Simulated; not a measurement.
# VCrO4: the cost of one run

Program: an electronic-structure code. Level of theory: DFT PBE+U (U_eff = 3.2 eV on V 3d, 3.7 eV on Cr 3d), scalar-relativistic, plane waves, PAW. These are calculated values, not measurements.

4 further runs of the same task are left out: 4 set aside as unsound or not needed.

## Step 1: The structure to begin with

Symmetry: Cmcm, No. 63, orthorhombic system. Conventional cell: a = 5.601 Å, b = 8.397 Å, c = 6.162 Å, α = 90.00°, β = 90.00°, γ = 90.00°. V (site symmetry m2m) has 4 O at 1.67 to 1.81 Å as nearest neighbours. Cr (site symmetry 2/m) has 6 O at 1.98 to 2.03 Å as nearest neighbours. O (site symmetry m) has 1 V at 1.67 Å and 1 Cr at 1.98 Å as nearest neighbours. O (site symmetry m) has 1 V at 1.81 Å and 2 Cr at 2.03 Å as nearest neighbours.

As a file:

```
CELL_PARAMETERS angstrom
2.80041 -4.19837 0.00000
2.80041 4.19837 0.00000
0.00000 0.00000 6.16200
ATOMIC_POSITIONS crystal
V 0.64586 0.35414 0.25000
V 0.35414 0.64586 0.75000
Cr 0.00000 0.00000 0.00000
Cr 0.00000 0.00000 0.50000
O 0.76506 0.23494 0.03390
O 0.23494 0.76506 0.53390
O 0.23494 0.76506 0.96610
O 0.76506 0.23494 0.46610
O 0.78996 0.74183 0.25000
O 0.21004 0.25817 0.75000
O 0.74183 0.78996 0.75000
O 0.25817 0.21004 0.25000
```

An earlier run at PBE+U (U_eff = 3.2 eV on V 3d, 3.7 eV on Cr 3d) left this cell at 12.075 Å³/atom and 0.00 GPa (4×4×4 mesh).

## Step 2: Coarse mesh, to find the state of the open shells

The input, input.yaml:

```yaml
crystal:
  lattice:
    - [2.8004116681, -4.1983735079, 0.0]
    - [2.8004116681, 4.1983735079, 0.0]
    - [0.0, 0.0, 6.1619966222]
  atoms:
    - { symbol: V, position: [0.6458623584, 0.3541376416, 0.25], spin: 1.0 }
    - { symbol: V, position: [0.3541376416, 0.6458623584, 0.75], spin: 1.0 }
    - { symbol: Cr, position: [0.0, 0.0, 0.0], spin: -2.0 }
    - { symbol: Cr, position: [0.0, 0.0, 0.5], spin: -2.0 }
    - { symbol: O, position: [0.7650566595, 0.2349433405, 0.0339007585] }
    - { symbol: O, position: [0.2349433405, 0.7650566595, 0.5339007585] }
    - { symbol: O, position: [0.2349433405, 0.7650566595, 0.9660992415] }
    - { symbol: O, position: [0.7650566595, 0.2349433405, 0.4660992415] }
    - { symbol: O, position: [0.7899612292, 0.7418292009, 0.25] }
    - { symbol: O, position: [0.2100387708, 0.2581707991, 0.75] }
    - { symbol: O, position: [0.7418292009, 0.7899612292, 0.75] }
    - { symbol: O, position: [0.2581707991, 0.2100387708, 0.25] }
basis:
  ecutwfc: 420
  ecutrho_ratio: 4
kpoints:
  mp_grid: { grid: [3, 3, 3] }
hamiltonian:
  xc: pbe
  hubbard:
    sites:
      - { species: V, l: d, u_eff: 3.25 }
      - { species: Cr, l: d, u_eff: 3.7 }
scf:
  occupations: { method: gaussian, width: 0.05 }
output:
  forces: true
  stress: true
  eigenvalues: true
  populations: true
  hubbard: { sites: [{ species: V, l: d }, { species: Cr, l: d }] }
magnetization:
  spin_polarized: true
```

Started as:

```console
$ dft run input.yaml --threads 8 --pin off --max-ram 22528MiB --backend cpu --events-out ev --progress --plain --runs-dir out
```

Q: Estimate wall time and peak memory on 8 threads of Intel Xeon Platinum 8488C (Sapphire Rapids), shared host.

About 2.4 s, with a peak of 0.83 GiB.
